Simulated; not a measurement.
**Sr2ZnMoO6: one candidate structure**

Where does Sr2ZnMoO6 go from the start given, structure reported for this formula (I4/m, No. 87)?

Program: an electronic-structure code. Level of theory: DFT PBE, scalar-relativistic, plane waves, PAW. These are calculated values, not measurements.

1 further run of the same task is left out (it didn't finish).

Symmetry: I4/m, No. 87, tetragonal system. The conventional cell has a = 5.587 Å, b = 5.587 Å, c = 7.986 Å, α = 90.00°, β = 90.00°, γ = 90.00°. Sr (site symmetry -4) has 12 O at 2.63 to 3.00 Å in its first shell of neighbours. Around Zn (site symmetry 4/m) lie 6 O at 2.07 to 2.09 Å. Mo (site symmetry 4/m) is surrounded by 6 O at 1.91 to 1.92 Å. Around O (site symmetry 4) lie 1 Mo at 1.91 Å and 1 Zn at 2.09 Å and 4 Sr at 2.79 Å. O (site symmetry m) has 1 Mo at 1.92 Å and 1 Zn at 2.07 Å and 2 Sr at 2.63 Å in its first shell of neighbours.

As a file:

```xyz
10
Lattice="-2.7934 2.7934 3.9932 2.7934 -2.7934 3.9932 2.7934 2.7934 -3.9932" Properties=species:S:1:pos:R:3 pbc="T T T"
Sr    0.0000    2.7934    1.9966
Sr    2.7934    0.0000    1.9966
Zn    0.0000    0.0000    0.0000
Mo    0.0000    0.0000    3.9932
O     0.0000    0.0000    2.0856
O     0.0000    0.0000    5.9008
O     1.2603    1.6388    0.0000
O     3.9480    1.2603    0.0000
O     1.5331    1.1546    3.9932
O    -1.1546    1.5331    3.9932
```

The structure above is the start of the run; the results belong to its end.

Formation energies count from the elements, computed with the same settings in runs not shown here.

```
                          quantity                                                                      value
               cell (conventional)  a = 5.617 Å, b = 5.617 Å, c = 8.096 Å, α = 90.00°, β = 90.00°, γ = 90.00°
                       space group                                                              I4/m (No. 87)
                            volume                                                              12.77 Å³/atom
                   gap on the mesh                                                                    2.28 eV
formation energy from the elements                                                             -2.337 eV/atom
```

**Reading.** The space group stayed I4/m, and from the first guess the volume went from 12.46 to 12.77 Å³/atom. With -2.34 eV/atom it lies under the elements, which doesn't yet make it stable against other compounds of them.

The gaps are Kohn-Sham values of a semilocal functional, not quasiparticle or optical gaps. Such gaps usually fall short of the measured ones.

**Question.** Which input and command would start the relaxation behind these results?

The input that was run (others would do too):

input.yaml reads:

```yaml
crystal:
  lattice:
    - [-2.79341, 2.79341, 3.9932]
    - [2.79341, -2.79341, 3.9932]
    - [2.79341, 2.79341, -3.9932]
  atoms:
    - { symbol: Sr, position: [0.75, 0.25, 0.5] }
    - { symbol: Sr, position: [0.25, 0.75, 0.5] }
    - { symbol: Zn, position: [0.0, 0.0, 0.0] }
    - { symbol: Mo, position: [0.5, 0.5, 0.0] }
    - { symbol: O, position: [0.26114, 0.26114, 0.0] }
    - { symbol: O, position: [0.73886, 0.73886, 0.0] }
    - { symbol: O, position: [0.29333, 0.22558, 0.51891] }
    - { symbol: O, position: [0.22558, 0.70667, 0.93225] }
    - { symbol: O, position: [0.70667, 0.77442, 0.48109] }
    - { symbol: O, position: [0.77442, 0.29333, 0.06775] }
basis:
  ecutwfc: 420
kpoints:
  mp_grid: { grid: [8, 8, 8] }
hamiltonian:
  xc: pbe
scf:
  occupations: { method: gaussian, width: 0.02 }
output:
  forces: true
  stress: true
  eigenvalues: true
relax:
  adjacent_minimum: "off"
  f_tol: 0.01
  max_steps: 80
  cell: { stress_tol: 0.05 }
```

The run is started by

```bash
dft run input.yaml --threads 1 --pin off --max-ram 2560MiB --backend cpu --events-out ev --progress --plain --runs-dir out
```
